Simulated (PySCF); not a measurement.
# C6H14Ge: NMR shifts and electronic excitations in gas and solvents, part 2 of 2

PySCF 2.14.0. Atoms count from 0.

### Step 5. TDDFT and polarisability: PBE0/def2-SVPD

What the job is given:

```
{"job": {"kind": "uv", "xc": "PBE0", "basis": "def2-SVPD", "dynamic": true, "nstates": 6, "ntriplets": 0}, "charge": 0, "multiplicity": 1}
C     -1.956523     1.409104     0.795296
C     -1.342077     0.025880     0.608864
C     -2.325814    -0.964996    -0.004747
Ge     0.306501     0.125902    -0.462924
C      1.623296    -1.352505    -0.400683
C      2.732155    -0.285510    -0.225063
C      1.943253     0.939316     0.300753
H     -2.256924     1.848481    -0.170689
H     -1.257328     2.111823     1.275349
H     -2.861845     1.360402     1.424742
H     -1.019604    -0.355959     1.594091
H     -1.888713    -1.970154    -0.113932
H     -3.232731    -1.063374     0.616493
H     -2.652333    -0.635909    -1.005576
H     -0.030721     0.608313    -1.895751
H      1.743552    -2.041137    -1.248756
H      1.478124    -1.950158     0.513821
H      3.168602    -0.045526    -1.208497
H      3.570506    -0.600041     0.420928
H      1.881570     0.947284     1.401111
H      2.297122     1.924670    -0.033039
```

Level: TDDFT PBE0/def2-SVPD, vertical, gas phase, core orbitals frozen in the response.

Standard output:

```text
coarse grid: 73104 points
cycle   1  E = -2313.0077670719  dE = -2.224e-01  |g| = 5.838e-01  |ddm| = 6.287e+00
cycle   2  E = -2312.9704781415  dE =  3.729e-02  |g| = 7.194e-01  |ddm| = 1.737e+00
cycle   3  E = -2313.0805863253  dE = -1.101e-01  |g| = 4.187e-02  |ddm| = 1.027e+00
cycle   4  E = -2313.0809206428  dE = -3.343e-04  |g| = 2.511e-02  |ddm| = 1.069e-01
cycle   5  E = -2313.0810829331  dE = -1.623e-04  |g| = 5.872e-03  |ddm| = 3.818e-02
cycle   6  E = -2313.0810918211  dE = -8.888e-06  |g| = 1.570e-03  |ddm| = 1.146e-02
final grid: 155496 points
cycle   7  E = -2313.0811057955  dE =  2.915e-07  |g| = 2.123e-03  |ddm| = 1.516e-02
cycle   8  E = -2313.0811046283  dE =  1.167e-06  |g| = 2.987e-03  |ddm| = 7.207e-03
cycle   9  E = -2313.0811069690  dE = -2.341e-06  |g| = 1.775e-04  |ddm| = 4.102e-03
cycle  10  E = -2313.0811069775  dE = -8.515e-09  |g| = 2.549e-05  |ddm| = 2.848e-04
cycle  11  E = -2313.0811069776  dE = -1.446e-10  |g| = 7.030e-06  |ddm| = 5.652e-05
converged SCF energy = -2313.0811069776

Static polarisability (au): isotropic 103.543, principal 88.271 97.623 124.735

Singlet excitations
state   eV       nm        f      main configurations
  1   6.6611    186.1   0.00935   H->L 0.92
  2   6.8570    180.8   0.00082   H->L+1 0.91
  3   7.0479    175.9   0.00291   H->L+2 0.95
  4   7.1948    172.3   0.02360   H-1->L+1 0.41, H-1->L+2 0.33, H-1->L 0.22
  5   7.2017    172.2   0.12789   H-1->L 0.68, H-1->L+1 0.20
  6   7.3324    169.1   0.03041   H-1->L+2 0.59, H-1->L+1 0.33
```

Run time: 62 s. Hardware: 1 thread of INTEL XEON PLATINUM 8581C at 2.10GHz, shared host; peak memory 1.3 GiB.

The orbitals next to the gap, with their largest atomic shares:

```
orbital     eV                        atoms
 HOMO−3  -9.24   C5 22 %, H17 13 %, C4 11 %
 HOMO−2  -8.11  Ge3 24 %, H14 22 %, C1 14 %
 HOMO−1  -7.56   C4 27 %, C6 27 %, Ge3 23 %
   HOMO  -7.23   C1 19 %, Ge3 17 %, C5 12 %
   LUMO   0.64     Ge3 20 %, C6 9 %, C0 8 %
 LUMO+1   0.67    Ge3 20 %, C2 14 %, C0 8 %
 LUMO+2   0.89    C5 15 %, Ge3 12 %, C6 8 %
```

With each of the 6 states as a Gaussian band of 0.4 eV half-width at 1/e, the curve within the window shown has maxima at 171 nm (ε 7,400) L/(mol cm). Beyond the last state computed it falls off for lack of states. The curve at chosen wavelengths:

| nm | ε (L/mol/cm) |
| --- | --- |
| 162 | 2630 |
| 164 | 3964 |
| 165 | 4669 |
| 167 | 5993 |
| 169 | 6974 |
| 170 | 7268 |
| 172 | 7400 |
| 174 | 6953 |
| 175 | 6555 |
| 177 | 5539 |
| 179 | 4406 |
| 180 | 3854 |
| 182 | 2855 |
| 184 | 2046 |
| 186 | 1436 |
| 187 | 1198 |
| 189 | 832 |
| 191 | 578 |
| 192 | 482 |
| 194 | 335 |
| 196 | 231 |
| 197 | 191 |
| 199 | 129 |
| 201 | 85 |
| 202 | 69 |
| 204 | 44 |

Further results of this job:

```
           property  computed
  dipole moment (D)      0.71
polarisability (Å³)     15.34
 HOMO–LUMO gap (eV)      7.87
      −ε(HOMO) (eV)      7.23
C6 with itself (au)      4215
```

### Step 6. TDDFT and polarisability: PBE0/def2-SVPD in chloroform

Settings changed since step 5:

```diff
@@ -1,2 +1,2 @@
-{"job": {"kind": "uv", "xc": "PBE0", "basis": "def2-SVPD", "dynamic": true, "nstates": 6, "ntriplets": 0}, "charge": 0, "multiplicity": 1}
+{"job": {"kind": "uv", "xc": "PBE0", "basis": "def2-SVPD", "solvent": "chloroform", "nstates": 6, "ntriplets": 0}, "charge": 0, "multiplicity": 1}
 C     -1.956523     1.409104     0.795296
```

Level: TDDFT PBE0/def2-SVPD, vertical, IEF-PCM chloroform (non-equilibrium linear response), core orbitals frozen in the response.

Standard output:

```text
coarse grid: 73104 points
cycle   1  E = -2313.0103418672  dE = -2.244e-01  |g| = 5.801e-01  |ddm| = 6.289e+00
cycle   2  E = -2312.9775382136  dE =  3.280e-02  |g| = 7.051e-01  |ddm| = 1.734e+00
cycle   3  E = -2313.0819716361  dE = -1.044e-01  |g| = 3.470e-02  |ddm| = 1.015e+00
cycle   4  E = -2313.0821674346  dE = -1.958e-04  |g| = 2.276e-02  |ddm| = 9.086e-02
cycle   5  E = -2313.0822997669  dE = -1.323e-04  |g| = 4.803e-03  |ddm| = 3.441e-02
cycle   6  E = -2313.0823055813  dE = -5.814e-06  |g| = 1.344e-03  |ddm| = 9.619e-03
final grid: 155496 points
cycle   7  E = -2313.0823202312  dE =  1.249e-07  |g| = 1.813e-03  |ddm| = 1.475e-02
cycle   8  E = -2313.0823195074  dE =  7.238e-07  |g| = 2.465e-03  |ddm| = 5.850e-03
cycle   9  E = -2313.0823210606  dE = -1.553e-06  |g| = 1.385e-04  |ddm| = 3.313e-03
cycle  10  E = -2313.0823210657  dE = -5.103e-09  |g| = 1.537e-05  |ddm| = 1.965e-04
cycle  11  E = -2313.0823210658  dE = -5.275e-11  |g| = 6.650e-06  |ddm| = 4.893e-05
converged SCF energy = -2313.0823210658

Static polarisability (au): isotropic 130.308, principal 114.778 123.116 153.030

Singlet excitations
state   eV       nm        f      main configurations
  1   6.6305    187.0   0.01321   H->L 0.96
  2   6.8767    180.3   0.00071   H->L+1 0.95
  3   7.0347    176.2   0.00518   H->L+2 0.96
  4   7.1636    173.1   0.22909   H-1->L 0.93
  5   7.2193    171.7   0.01862   H-1->L+1 0.49, H-1->L+2 0.48
  6   7.3487    168.7   0.04115   H-1->L+2 0.48, H-1->L+1 0.45
```

Run time: 53 s. Hardware: 1 thread of INTEL XEON PLATINUM 8581C at 2.10GHz, shared host; peak memory 1.3 GiB.

Key values: HOMO -7.13 eV, LUMO 0.72 eV; lowest singlet 6.63 eV.

### Step 7. Excited states and response: PBE0/def2-SVPD in methanol

Settings changed since step 6:

```diff
@@ -1,2 +1,2 @@
-{"job": {"kind": "uv", "xc": "PBE0", "basis": "def2-SVPD", "solvent": "chloroform", "nstates": 6, "ntriplets": 0}, "charge": 0, "multiplicity": 1}
+{"job": {"kind": "uv", "xc": "PBE0", "basis": "def2-SVPD", "solvent": "methanol", "nstates": 6, "ntriplets": 0}, "charge": 0, "multiplicity": 1}
 C     -1.956523     1.409104     0.795296
```

Method: TDDFT PBE0/def2-SVPD, vertical, IEF-PCM methanol (non-equilibrium linear response), core orbitals frozen in the response.

Standard output:

```text
coarse grid: 73104 points
cycle   1  E = -2313.0112361747  dE = -2.252e-01  |g| = 5.789e-01  |ddm| = 6.290e+00
cycle   2  E = -2312.9799892357  dE =  3.125e-02  |g| = 7.002e-01  |ddm| = 1.734e+00
cycle   3  E = -2313.0824734776  dE = -1.025e-01  |g| = 3.285e-02  |ddm| = 1.011e+00
cycle   4  E = -2313.0826407465  dE = -1.673e-04  |g| = 2.208e-02  |ddm| = 8.689e-02
cycle   5  E = -2313.0827655816  dE = -1.248e-04  |g| = 4.473e-03  |ddm| = 3.362e-02
cycle   6  E = -2313.0827705733  dE = -4.992e-06  |g| = 1.295e-03  |ddm| = 9.098e-03
final grid: 155496 points
cycle   7  E = -2313.0827854081  dE =  9.004e-08  |g| = 1.741e-03  |ddm| = 1.469e-02
cycle   8  E = -2313.0827847699  dE =  6.381e-07  |g| = 2.345e-03  |ddm| = 5.598e-03
cycle   9  E = -2313.0827861695  dE = -1.400e-06  |g| = 1.292e-04  |ddm| = 3.151e-03
cycle  10  E = -2313.0827861739  dE = -4.451e-09  |g| = 1.345e-05  |ddm| = 1.836e-04
cycle  11  E = -2313.0827861740  dE = -3.911e-11  |g| = 6.612e-06  |ddm| = 5.047e-05
converged SCF energy = -2313.0827861740

Static polarisability (au): isotropic 143.392, principal 130.209 135.377 164.590

Singlet excitations
state   eV       nm        f      main configurations
  1   6.6217    187.2   0.01214   H->L 0.97
  2   6.8875    180.0   0.00085   H->L+1 0.95
  3   7.0369    176.2   0.00561   H->L+2 0.96
  4   7.1734    172.8   0.21231   H-1->L 0.93
  5   7.2319    171.4   0.01751   H-1->L+2 0.49, H-1->L+1 0.49
  6   7.3578    168.5   0.01015   H->L+3 0.92
```

Wall time 54 s (1 thread of INTEL XEON PLATINUM 8581C at 2.10GHz, shared host); peak memory 1.3 GiB.

Key values: HOMO -7.11 eV, LUMO 0.73 eV; lowest singlet 6.62 eV.

### Step 8. Run by run: NMR shifts

Shifts (ppm) of some atoms, chosen among heavy atoms and hydrogens apart, means over like atoms, with basis size and wall time:

```
                        run    C5    C1    C0    C4   H14   H10  Ge3  functions  time
PBE0/pcSseg-1 in chloroform  24.2  23.5  19.8  19.7  4.48  1.21   -1        213  39 s
  PBE0/pcSseg-1 in methanol  24.3  23.8  19.9  19.8  4.44  1.26   -1        213  34 s
```

The continuum's effect on the ground state:

```
   solvent      ε  polarisation energy (Eh)  μ (D)
chloroform   4.71                   -0.0012   0.87
  methanol  32.61                   -0.0017   0.94
```

### Step 9. Run by run: electronic excitations

Excitations and ground-state properties, with basis size and wall time:

```
                         run  lowest singlet (eV)  brightest (eV)      f  gap (eV)  α (Å³)  μ (D)  functions  time
              PBE0/def2-SVPD                 6.66            7.20  0.128      7.87   15.34   0.71        270  62 s
PBE0/def2-SVPD in chloroform                 6.63            7.16  0.229      7.85   19.31   0.89        270  53 s
  PBE0/def2-SVPD in methanol                 6.62            7.17  0.212      7.84   21.25   0.98        270  54 s
```

The continuum's effect on the ground state:

```
   solvent      ε  polarisation energy (Eh)  μ (D)
chloroform   4.71                   -0.0013   0.89
  methanol  32.61                   -0.0018   0.98
```

### Step 10. What came out

The summary covers parts 1 to 2.

```
                                                                           quantity                                         value
                                               rotational constants (main isotopes)                          3.77, 1.22, 1.03 GHz
13C shifts against TMS (PBE0/pcSseg-1, chloroform, means over atoms taken as alike)                    24.2, 23.5, 19.8, 19.7 ppm
 1H shifts against TMS (PBE0/pcSseg-1, chloroform, means over atoms taken as alike)  4.48, 2.17, 2.08, 1.50, 1.41, 1.21, 1.06 ppm
                              73Ge shifts against GeMe4 (PBE0/pcSseg-1, chloroform)                                        -1 ppm
                                                    lowest singlet (PBE0/def2-SVPD)                   6.66 eV (186 nm), f = 0.009
                                           brightest single state of those computed                   state 5, 7.20 eV, f = 0.128
                                                           range of the shift of C1                              23.5 to 23.8 ppm
                                                        range of the lowest singlet                               6.62 to 6.66 eV
```

Relaxing lowered the energy by 0.174 eV in 8 steps; the close pair that moved most is C1–Ge3, from 2.059 to 1.969 Å. At PBE0/pcSseg-1: The largest span, 198 ppm, is at Ge3, where the paramagnetic term is -1426 ppm. The first singlet state (HOMO→LUMO 0.92) lies at 6.66 eV and is weak; of the 6 states computed, the strongest absorption comes from states 4 to 5 together at 7.20 eV. Across the 2 runs the shift of C1 moves most, between 23.5 (PBE0/pcSseg-1 in chloroform) and 23.8 ppm (PBE0/pcSseg-1 in methanol). Most of that comes from the computed reference, not from the atom's own shielding. The continuum holds electrostatics alone: no hydrogen bonds to the solvent, and the gas-phase geometry is kept. The lowest singlet runs from 6.62 eV (PBE0/def2-SVPD in methanol) to 6.66 eV (PBE0/def2-SVPD), while the orbital gap spans 7.84 to 7.87 eV. The lowest state need not be the same one in every run. Spin-orbit coupling is left out, which matters for shieldings and couplings at and beside the heavy atoms.

Hardware for the timed runs behind this: one thread of Intel Xeon Platinum 8581C. The machines were shared with other jobs.
